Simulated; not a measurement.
**C2H6GeSe: rigid scan of one bond length**

How does the energy of C2H6GeSe change as one bond is stretched? The task is a rigid scan of one bond length, for C2H6GeSe. SMILES: [SeH][CH]1[CH2][GeH2]1.

Program: an electronic-structure code through its Python package. Level of theory: B3LYP+D3(BJ)/def2-SVP. These are calculated values, not measurements.

## 1. The system

Bond lengths: Se1–C2 1.901 Å, C2–C3 1.444 Å, C2–Ge4 1.979 Å, C3–Ge4 1.961 Å, Se1–H5 1.564 Å, C2–H6 1.128 Å, C3–H7 1.165 Å, C3–H8 1.066 Å, Ge4–H9 1.602 Å, Ge4–H10 1.504 Å. Angles (14 of 19 angles, heavy atoms first): Se1–C2–C3 111.9°, Se1–C2–Ge4 113.5°, C3–C2–Ge4 67.9°, C2–C3–Ge4 69.1°, C2–Ge4–C3 43.0°, Se1–C2–H6 121.4°, C3–C2–H6 116.9°, Ge4–C2–H6 113.4°, C2–Se1–H5 91.1°, C2–C3–H7 114.1°, C2–C3–H8 119.6°, Ge4–C3–H7 109.4°, Ge4–C3–H8 117.3°, C2–Ge4–H9 115.9°.

The script holds or builds the structure itself.

## 2. Script

c2h6gese.py

```python
# -*- coding: utf-8 -*-
"""Stretching a bond of C2H6GeSe, the rest held rigid."""

import dft as az
from ase import Atoms
import matplotlib.pyplot as plt
import numpy as np

SETTINGS = {
    "basis": "def2-SVP",
    "xc": "b3lyp",
    "vdw": "d3bj",
}


def main():
    atoms = Atoms(["Se", "C", "C", "Ge", "H", "H", "H", "H", "H", "H"], positions=[
        (-1.8502, 0.2567, -1.1395),
        (-0.0828, 0.5737, -0.5141),
        (0.743, -0.6063, -0.614),
        (0.2855, -0.2304, 1.2558),
        (-2.3959, 1.4526, -0.2916),
        (0.4263, 1.5685, -0.6699),
        (1.873, -0.3831, -0.7879),
        (0.3429, -1.4946, -1.0466),
        (-0.7348, -1.3698, 1.734),
        (1.4763, 0.1815, 2.0767),
    ])
    molecule = az.Crystal.molecule_from_ase(atoms)

    symbols = [site.symbol for site in molecule.cartesian_sites]
    start = np.array([site.position_ang for site in molecule.cartesian_sites])
    axis = (start[6] - start[2]) / np.linalg.norm(start[6] - start[2])
    moving = [6]
    lengths, energies = [0.99, 1.07, 1.16, 1.28, 1.46, 1.75, 2.1, 2.56], []
    for length in lengths:
        xyz = start.copy()
        xyz[moving] += (length - np.linalg.norm(start[6] - start[2])) * axis
        point = az.Crystal.molecule()
        for symbol, place in zip(symbols, xyz):
            point = point.atom(symbol, place.tolist())
        setup = (
            point.calculation()
            .basis(gaussian=SETTINGS["basis"])
            .functional(SETTINGS["xc"], dispersion=SETTINGS["vdw"])
            .spin("collinear")
        )
        rep = setup.run(threads=1).report
        energies.append(rep["free_energy_ev"])
        print(f"r = {length:6.3f} A  E = {energies[-1]:.5f} eV  <S^2> = {abs(rep['mean_field']['state']['spin_squared']):.3f}")

    print("energy above the lowest point (eV):", [round(e - min(energies), 3) for e in energies])
    plt.figure(figsize=(4.5, 3))
    plt.plot(lengths, np.array(energies) - min(energies), "o-")
    plt.xlabel("bond length (A)")
    plt.ylabel("E - E(min) (eV)")
    plt.tight_layout()
    plt.savefig("scan.png", dpi=100)


if __name__ == "__main__":
    main()
```

## 3. Running it

Command:

```
$ python c2h6gese.py
```

What it wrote:

```text
r =  0.990 A  E = -124023.36798 eV  <S^2> = 0.000
r =  1.070 A  E = -124023.58856 eV  <S^2> = 0.000
r =  1.160 A  E = -124023.53667 eV  <S^2> = 0.000
r =  1.280 A  E = -124023.18776 eV  <S^2> = 0.000
r =  1.460 A  E = -124022.42838 eV  <S^2> = 0.000
r =  1.750 A  E = -124021.12072 eV  <S^2> = 0.000
r =  2.100 A  E = -124019.84937 eV  <S^2> = 0.232
r =  2.560 A  E = -124019.16547 eV  <S^2> = 0.781
energy above the lowest point (eV): [0.221, 0.0, 0.052, 0.401, 1.16, 2.468, 3.739, 4.423]
```

Wall time 99 s (1 thread of Arm Neoverse V2, shared host); peak memory 0.65 GiB.

## 4. The runs side by side

From the records of these 8 runs:

| run | distance (Å) | energy from run 2 (eV) | <S²> | SCF cycles | CPU time (s) |
| --- | --- | --- | --- | --- | --- |
| 1 | 0.99 | 0.2206 | 0.00 | 17 | 8.5 |
| 2 | 1.07 | 0.0000 | 0.00 | 17 | 8.4 |
| 3 | 1.16 | 0.0519 | 0.00 | 18 | 8.6 |
| 4 | 1.28 | 0.4008 | 0.00 | 18 | 8.6 |
| 5 | 1.46 | 1.1602 | 0.00 | 18 | 8.6 |
| 6 | 1.75 | 2.4678 | 0.00 | 22 | 9.8 |
| 7 | 2.10 | 3.7392 | 0.23 | 33 | 22 |
| 8 | 2.56 | 4.4231 | 0.78 | 56 | 23 |

## 5. Results

```
                  quantity     value
             runs compared         8
           range of energy  4.423 eV
lowest point, distance (Å)      1.07
```

What this shows: The lowest point, at 1.07, lies inside the range. The ends stand 0.221 and 4.42 eV above it. What to keep in mind:
- The rest of the molecule is held rigid at a force-field or estimated start geometry, and the basis set is modest; single-reference methods fail as a bond breaks.
- b3lyp holds the VWN-RPA fit, as in Gaussian; the form of ORCA and Turbomole is b3lyp5.
